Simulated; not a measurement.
# AcSe (rocksalt): a single-point run

Aim: a sound single-point run of AcSe (rocksalt). The structure is shown as the input types it.

Method: DFT r2SCAN, scalar-relativistic, plane waves, PAW.

### 1 Starting point

Symmetry: Fm-3m, No. 225, cubic system. The conventional cell has a = 6.317 Å, b = 6.317 Å, c = 6.317 Å, α = 90.00°, β = 90.00°, γ = 90.00°. Ac (site symmetry m-3m) is surrounded by 6 Se at 3.16 Å. Se (site symmetry m-3m) is surrounded by 6 Ac at 3.16 Å.

As a file:

```cif
data_structure
_symmetry_space_group_name_H-M 'P 1'
_symmetry_Int_Tables_number 1
_cell_length_a 4.4666
_cell_length_b 4.4666
_cell_length_c 4.4666
_cell_angle_alpha 60.000
_cell_angle_beta 60.000
_cell_angle_gamma 60.000
_cell_volume 63.01
loop_
_atom_site_label
_atom_site_type_symbol
_atom_site_fract_x
_atom_site_fract_y
_atom_site_fract_z
_atom_site_occupancy
Ac1 Ac 0.50000 0.50000 0.50000 1
Se1 Se 0.00000 0.00000 0.00000 1
```

### 2 Input and run

input.yaml

```yaml
crystal:
  lattice:
    - [0.0, 3.1583873255, 3.1583873255]
    - [3.1583873255, 0.0, 3.1583873255]
    - [3.1583873255, 3.1583873255, 0.0]
  atoms:
    - { symbol: Ac, position: [0.5, 0.5, 0.5], spin: 2.0 }
    - { symbol: Se, position: [0.0, 0.0, 0.0] }
basis:
  ecutwfc: 600
  ecutrho_ratio: 5
kpoints:
  mp_grid: { grid: [10, 10, 10] }
hamiltonian:
  xc: r2scan
scf:
  occupations: { method: gaussian, width: 0.05 }
  max_iter: 75
output:
  forces: true
  stress: true
```

Started as:

```bash
$ dft run input.yaml --threads 2 --pin off --max-ram 3072MiB --backend cpu --events-out ev --progress --plain --runs-dir out
```

Output:

```text
Error: inconsistent input (magnetization.spin_polarized): false but per-atom `spin:`, `per_species`, `initial_magnetization`, `magnetic_field`, or `spin_locking` is set
```

It took 0.02 s on 2 threads of Arm Neoverse N1, shared host; peak memory 0.07 GiB.

### 3 Reading the log

The program refused the input before any cycle. Its message: «inconsistent input (magnetization.spin_polarized): false but per-atom `spin:`, `per_species`, `initial_magnetization`, `magnetic_field`, or `spin_locking` is set»

Moments need two spin channels, and the input asks for one.

What to do: switch spin polarisation on, or remove the moments.

### 4 The mended run

Other changes include scf.max_iter, output requests.

Changes to input.yaml since step 2:

```diff
@@ -6,3 +6,3 @@
   atoms:
-    - { symbol: Ac, position: [0.5, 0.5, 0.5], spin: 2.0 }
+    - { symbol: Ac, position: [0.5, 0.5, 0.5] }
     - { symbol: Se, position: [0.0, 0.0, 0.0] }
@@ -17,3 +17,2 @@
   occupations: { method: gaussian, width: 0.05 }
-  max_iter: 75
 output:
@@ -21 +20,2 @@
   stress: true
+  eigenvalues: true
```

Started as:

```bash
$ dft run input.yaml --threads 2 --pin off --max-ram 3072MiB --backend cpu --events-out ev --progress --plain --runs-dir out
```

The main lines of its log:

```text
[...]
Basis set: ecut = 600 eV, 2085 PW (Γ), exchange–correlation on 160×160×160 points (64 copies of the dense FFT grid, shifted against one another)
[...]
k-points: 47 of 1000
[...]
SCF iter   1: F=—  HF=-21526.714389 eV  |F-HF|=—  |Δ(HF+E_count)|=         —  Δρ=6.29e-2  dr2=4.71e0  dr2_τ=2.60e-2  ethr=3.10e-3  ⟨swp⟩=10.2  Hψ=6797  notcnv=0
preconditioner: auto → Kerker (q_TF=auto, 2.497 Å⁻¹)  [metal: Δε(μ)=0.028 eV  Ē_g=7.359 eV  σ=0.050 eV  W_gap=0.29  n_scr=14 (ndim 8)  ℏωp=14.0 eV  f_vac=0.000  D(μ)=1.42/eV (n_scr^D=14)]
SCF iter   2: F=—  HF=-21525.693071 eV  |F-HF|=—  |Δ(HF+E_count)|=    1.02e0  Δρ=3.44e-2  dr2=1.38e0  dr2_τ=8.61e-3  ethr=3.10e-3  ⟨swp⟩=4.3  Hψ=2500  notcnv=0  defer=15
[...]
SCF iter   8: F=—  HF=-21525.128898 eV  |F-HF|=—  |Δ(HF+E_count)|=   2.07e-5  Δρ=1.84e-5  dr2=1.85e-7  dr2_τ=4.40e-9  ethr=2.04e-8  ⟨swp⟩=2.5  Hψ=1448  notcnv=0  defer=15
SCF iter   9: F=-21525.128899 eV  HF=-21525.128899 eV  |F-HF|=1.66e-8  |Δ(HF+E_count)|=   5.95e-7  Δρ=3.97e-6  dr2=7.47e-9  dr2_τ=1.71e-10  ethr=2.70e-10  ⟨swp⟩=11.0  Hψ=6435  notcnv=0
[...]
SCF converged after 9 iterations
Free energy (F): -21525.128899 eV
[...]
E sigma→0 (E₀):  -21525.128626 eV
[...]
Fermi energy:    13.699904 eV
[...]
  P = ⅓ Tr σ = -0.0000 GPa (-0.000 kbar)
[...]
```

Wall time 15 s (2 threads of Arm Neoverse N1, shared host); peak memory 0.82 GiB.

### 5 Outcome

| quantity | value |
| --- | --- |
| first try | refused |
| cause | moments without spin polarisation |
| second try | converged, 9 SCF cycles |
| energy (zero set by the potentials) | -21525.1289 eV |
| pressure | 0.00 GPa |
| gap on the mesh | none (metal on this mesh) |
| largest force | 0.000 eV/Å |

In words: The second try converges in 9 SCF cycles.
